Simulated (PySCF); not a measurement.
# GeSi2H6 (SMILES [SiH2]1[SiH2][GeH2]1) at HF/aug-cc-pVDZ

What is the vertical ionisation energy of GeSi2H6 at HF/aug-cc-pVDZ? Input form: a Python script.

The results are computed with PySCF 2.14.0.

**1. The molecule**

GeSi2H6: 9 atoms, total charge 0, spin state singlet. SMILES: `[SiH2]1[SiH2][GeH2]1`. The shape is that of a PBE0-D4/def2-TZVP optimisation.

Bond lengths: Si1–Si2 2.328 Å, Si1–Ge3 2.381 Å, Si2–Ge3 2.381 Å, Si1–H4 1.484 Å, Si1–H5 1.484 Å, Si2–H6 1.484 Å, Si2–H7 1.484 Å, Ge3–H8 1.531 Å, Ge3–H9 1.531 Å. Some angles: Si1–Si2–Ge3 60.7°, Si2–Si1–Ge3 60.7°, Si1–Ge3–Si2 58.6°, Si1–Si2–H6 118.7°, Si1–Si2–H7 118.6°, Ge3–Si2–H6 118.4°, Ge3–Si2–H7 118.2°, Si2–Si1–H4 118.7°, Si2–Si1–H5 118.6°, Ge3–Si1–H4 118.4°.

**2. The energy at HF/aug-cc-pVDZ**

mol.xyz

```xyz
9
GeH6Si2
Si    -1.023500     0.159700    -0.877500
Si     1.067600     0.832000    -0.104800
Ge    -0.043700    -0.978400     0.969600
H     -1.109100    -0.549900    -2.177800
H     -2.192100     1.037100    -0.621500
H      1.179200     2.121500     0.620500
H      2.262100     0.530400    -0.931600
H      0.492300    -2.396900     0.757800
H     -0.632900    -0.755400     2.365200
```

input.py

```python
# [SiH2]1[SiH2][GeH2]1
from pyscf import gto, scf

mol = gto.M(
    atom='mol.xyz',
    max_memory=1860,
    basis='aug-cc-pvdz',
    spin=0,
    verbose=4,
)

mf = scf.RHF(mol)
mf.conv_tol = 1e-10
mf.kernel()
if not mf.converged:
    mf = mf.newton().run(mf.mo_coeff, mf.mo_occ)

energy = mf.e_tot
print('E = %.10f Eh' % energy)
```

On the command line:

```sh
$ OMP_NUM_THREADS=1 python input.py
```

Output:

```text
PySCF version 2.14.0

[INPUT] num. atoms = 9
[INPUT] num. electrons = 66
[INPUT] charge = 0
[INPUT] spin (= nelec alpha-beta = 2S) = 0
[INPUT] symmetry False subgroup None
[INPUT] Mole.unit = angstrom
[INPUT] Symbol           X                Y                Z      unit          X                Y                Z       unit  Magmom
[INPUT]  1 Si    -1.023500000000   0.159700000000  -0.877500000000 AA   -1.934134688492   0.301789262093  -1.658234674306 Bohr   0.0
[INPUT]  2 Si     1.067600000000   0.832000000000  -0.104800000000 AA    2.017471610586   1.572252135638  -0.198043297854 Bohr   0.0
[INPUT]  3 Ge    -0.043700000000  -0.978400000000   0.969600000000 AA   -0.082581031643  -1.848908040274   1.832278450378 Bohr   0.0
[INPUT]  4 H     -1.109100000000  -0.549900000000  -2.177800000000 AA   -2.095895244755  -1.039160395898  -4.115445554078 Bohr   0.0
[INPUT]  5 H     -2.192100000000   1.037100000000  -0.621500000000 AA   -4.142468637659   1.959834963786  -1.174464786417 Bohr   0.0
[INPUT]  6 H      1.179200000000   2.121500000000   0.620500000000 AA    2.228365046087   4.009053973265   1.172575060293 Bohr   0.0
[INPUT]  7 H      2.262100000000   0.530400000000  -0.931600000000 AA    4.274749466379   1.002310736469  -1.760468857645 Bohr   0.0
[INPUT]  8 H      0.492300000000  -2.396900000000   0.757800000000 AA    0.930312171123  -4.529484547970   1.432034457195 Bohr   0.0
[INPUT]  9 H     -0.632900000000  -0.755400000000   2.365200000000 AA   -1.196007664237  -1.427499114496   4.469580229821 Bohr   0.0

nuclear repulsion = 325.899626140491
number of shells = 55
number of NR pGTOs = 252
number of NR cGTOs = 144
basis = aug-cc-pvdz
ecp = {}

******** <class 'pyscf.scf.hf.RHF'> ********
method = RHF
initial guess = minao
damping factor = 0
level_shift factor = 0
DIIS = <class 'pyscf.scf.diis.CDIIS'>
diis_start_cycle = 1
diis_space = 8
diis_damp = 0
SCF conv_tol = 1e-10
SCF conv_tol_grad = None
SCF max_cycles = 50
direct_scf = True
direct_scf_tol = 1e-13
Set gradient conv threshold to 1e-05
Initial guess from minao.
init E= -2656.0266575162
  HOMO = -0.210896276871114  LUMO = 0.0219758697556012  gap/eV = 6.33677
cycle= 1 E= -2656.60167045065  delta_E= -0.575  |g|= 0.255  |ddm|= 2.26
  HOMO = -0.342623438660778  LUMO = 0.0329849322032443  gap/eV = 10.22082
cycle= 2 E= -2656.63942417017  delta_E= -0.0378  |g|= 0.0822  |ddm|= 0.505
  HOMO = -0.313409900364537  LUMO = 0.0374631617754504  gap/eV = 9.54774
cycle= 3 E= -2656.64350236664  delta_E= -0.00408  |g|= 0.0295  |ddm|= 0.249
  HOMO = -0.322492329364573  LUMO = 0.0374803136046037  gap/eV = 9.79535
cycle= 4 E= -2656.64402010662  delta_E= -0.000518  |g|= 0.00399  |ddm|= 0.0781
  HOMO = -0.32291650416572  LUMO = 0.0374238100022317  gap/eV = 9.80536
cycle= 5 E= -2656.64403766914  delta_E= -1.76e-05  |g|= 0.00114  |ddm|= 0.0125
  HOMO = -0.323001548729672  LUMO = 0.0374333863060121  gap/eV = 9.80793
cycle= 6 E= -2656.64403948047  delta_E= -1.81e-06  |g|= 0.000288  |ddm|= 0.00566
  HOMO = -0.322978714808478  LUMO = 0.0374332442143287  gap/eV = 9.80731
cycle= 7 E= -2656.64403959288  delta_E= -1.12e-07  |g|= 8.16e-05  |ddm|= 0.00178
  HOMO = -0.322979271063177  LUMO = 0.0374322069589169  gap/eV = 9.80730
cycle= 8 E= -2656.64403960027  delta_E= -7.39e-09  |g|= 2.02e-05  |ddm|= 0.000401
  HOMO = -0.322980786183465  LUMO = 0.0374321035616952  gap/eV = 9.80733
cycle= 9 E= -2656.64403960078  delta_E= -5.12e-10  |g|= 3.5e-06  |ddm|= 8.8e-05
  HOMO = -0.322980023974287  LUMO = 0.0374321644964055  gap/eV = 9.80732
cycle= 10 E= -2656.6440396008  delta_E= -1.41e-11  |g|= 6.03e-07  |ddm|= 1.45e-05
  HOMO = -0.322980127493656  LUMO = 0.0374321708300402  gap/eV = 9.80732
Extra cycle  E= -2656.6440396008  delta_E= -2.27e-12  |g|= 2.19e-07  |ddm|= 3.19e-06
converged SCF energy = -2656.6440396008
E = -2656.6440396008 Eh
```

Wall time 6.9 s (1 thread of Arm Neoverse V2, shared host); peak memory 0.51 GiB.

**3. The doublet cation, same level**

calc.py

```python
from pyscf import gto, scf

mol = gto.M(
    atom='''
Si      -1.023500       0.159700      -0.877500
Si       1.067600       0.832000      -0.104800
Ge      -0.043700      -0.978400       0.969600
H       -1.109100      -0.549900      -2.177800
H       -2.192100       1.037100      -0.621500
H        1.179200       2.121500       0.620500
H        2.262100       0.530400      -0.931600
H        0.492300      -2.396900       0.757800
H       -0.632900      -0.755400       2.365200
''',
    verbose=4,
    max_memory=1860,
    basis='aug-cc-pvdz',
    spin=1,
    charge=1,
)

mf = scf.UHF(mol)
mf.conv_tol = 1e-10
mf.kernel()
if not mf.converged:
    mf = mf.newton().run(mf.mo_coeff, mf.mo_occ)

e_final = mf.e_tot
print('E = %.10f Eh' % e_final)
```

On the command line:

```sh
$ OMP_NUM_THREADS=1 python calc.py
```

Output:

```text
PySCF version 2.14.0

[INPUT] num. atoms = 9
[INPUT] num. electrons = 65
[INPUT] charge = 1
[INPUT] spin (= nelec alpha-beta = 2S) = 1
[INPUT] symmetry False subgroup None
[INPUT] Mole.unit = angstrom
[INPUT] Symbol           X                Y                Z      unit          X                Y                Z       unit  Magmom
[INPUT]  1 Si    -1.023500000000   0.159700000000  -0.877500000000 AA   -1.934134688492   0.301789262093  -1.658234674306 Bohr   0.0
[INPUT]  2 Si     1.067600000000   0.832000000000  -0.104800000000 AA    2.017471610586   1.572252135638  -0.198043297854 Bohr   0.0
[INPUT]  3 Ge    -0.043700000000  -0.978400000000   0.969600000000 AA   -0.082581031643  -1.848908040274   1.832278450378 Bohr   0.0
[INPUT]  4 H     -1.109100000000  -0.549900000000  -2.177800000000 AA   -2.095895244755  -1.039160395898  -4.115445554078 Bohr   0.0
[INPUT]  5 H     -2.192100000000   1.037100000000  -0.621500000000 AA   -4.142468637659   1.959834963786  -1.174464786417 Bohr   0.0
[INPUT]  6 H      1.179200000000   2.121500000000   0.620500000000 AA    2.228365046087   4.009053973265   1.172575060293 Bohr   0.0
[INPUT]  7 H      2.262100000000   0.530400000000  -0.931600000000 AA    4.274749466379   1.002310736469  -1.760468857645 Bohr   0.0
[INPUT]  8 H      0.492300000000  -2.396900000000   0.757800000000 AA    0.930312171123  -4.529484547970   1.432034457195 Bohr   0.0
[INPUT]  9 H     -0.632900000000  -0.755400000000   2.365200000000 AA   -1.196007664237  -1.427499114496   4.469580229821 Bohr   0.0

nuclear repulsion = 325.899626140491
number of shells = 55
number of NR pGTOs = 252
number of NR cGTOs = 144
basis = aug-cc-pvdz
ecp = {}

******** <class 'pyscf.scf.uhf.UHF'> ********
method = UHF
initial guess = minao
damping factor = 0
level_shift factor = 0
DIIS = <class 'pyscf.scf.diis.CDIIS'>
diis_start_cycle = 1
diis_space = 8
diis_damp = 0
SCF conv_tol = 1e-10
SCF conv_tol_grad = None
SCF max_cycles = 50
direct_scf = True
direct_scf_tol = 1e-13
number electrons alpha = 33  beta = 32
Set gradient conv threshold to 1e-05
init E= -2656.0266575162
[... the frontier-level lines of each cycle are left out ...]

cycle= 1 E= -2656.26155661271  delta_E= -0.235  |g|= 0.287  |ddm|=  1.6
cycle= 2 E= -2656.34603194958  delta_E= -0.0845  |g|= 0.103  |ddm|= 0.577
cycle= 3 E= -2656.3556364945  delta_E= -0.0096  |g|= 0.0307  |ddm|= 0.238
cycle= 4 E= -2656.3571843213  delta_E= -0.00155  |g|= 0.00745  |ddm|= 0.113
cycle= 5 E= -2656.3573139353  delta_E= -0.00013  |g|= 0.003  |ddm|= 0.0267
cycle= 6 E= -2656.35733945955  delta_E= -2.55e-05  |g|= 0.00127  |ddm|= 0.0108
cycle= 7 E= -2656.35734451331  delta_E= -5.05e-06  |g|= 0.000478  |ddm|= 0.0057
cycle= 8 E= -2656.35734522861  delta_E= -7.15e-07  |g|= 0.000179  |ddm|= 0.00223
cycle= 9 E= -2656.35734532945  delta_E= -1.01e-07  |g|= 8.21e-05  |ddm|= 0.000927
cycle= 10 E= -2656.35734535272  delta_E= -2.33e-08  |g|= 2.52e-05  |ddm|= 0.000582
cycle= 11 E= -2656.3573453547  delta_E= -1.98e-09  |g|= 5.79e-06  |ddm|= 0.000195
cycle= 12 E= -2656.35734535479  delta_E= -9.19e-11  |g|= 1.78e-06  |ddm|= 4e-05
Extra cycle  E= -2656.35734535481  delta_E= -1.5e-11  |g|= 1.02e-06  |ddm|= 5.67e-06
converged SCF energy = -2656.35734535481  <S^2> = 0.77191106  2S+1 = 2.0217923
E = -2656.3573453548 Eh
```

Wall time 11 s (1 thread of Arm Neoverse V2, shared host); peak memory 0.52 GiB.

**4. Results**

At HF/aug-cc-pVDZ:

| quantity | value |
| --- | --- |
| singlet GeSi2H6: total energy | -2656.64404 Eh |
| singlet GeSi2H6: dipole moment | 0.14 D |
| singlet GeSi2H6: HOMO energy | -8.79 eV |
| singlet GeSi2H6: LUMO energy | 1.02 eV |
| singlet GeSi2H6: HOMO–LUMO gap | 9.81 eV |
| doublet cation: total energy | -2656.35735 Eh |
| doublet cation: HOMO energy (highest over α and β) | -14.22 eV |
| doublet cation: LUMO energy (lowest over α and β) | -6.88 eV |
| doublet cation: ⟨S²⟩ | 0.772 |
| vertical ionisation energy (to the doublet cation) | 7.801 eV |

**Reading.** The vertical ionisation energy comes to 7.80 eV (180 kcal/mol). −ε(HOMO) before ionisation, 8.79 eV, is 0.99 eV above this ionisation energy. Mulliken charges (singlet GeSi2H6) run from -0.18 on Si1 to +0.14 on Ge3; in a basis this large or diffuse they mean little.
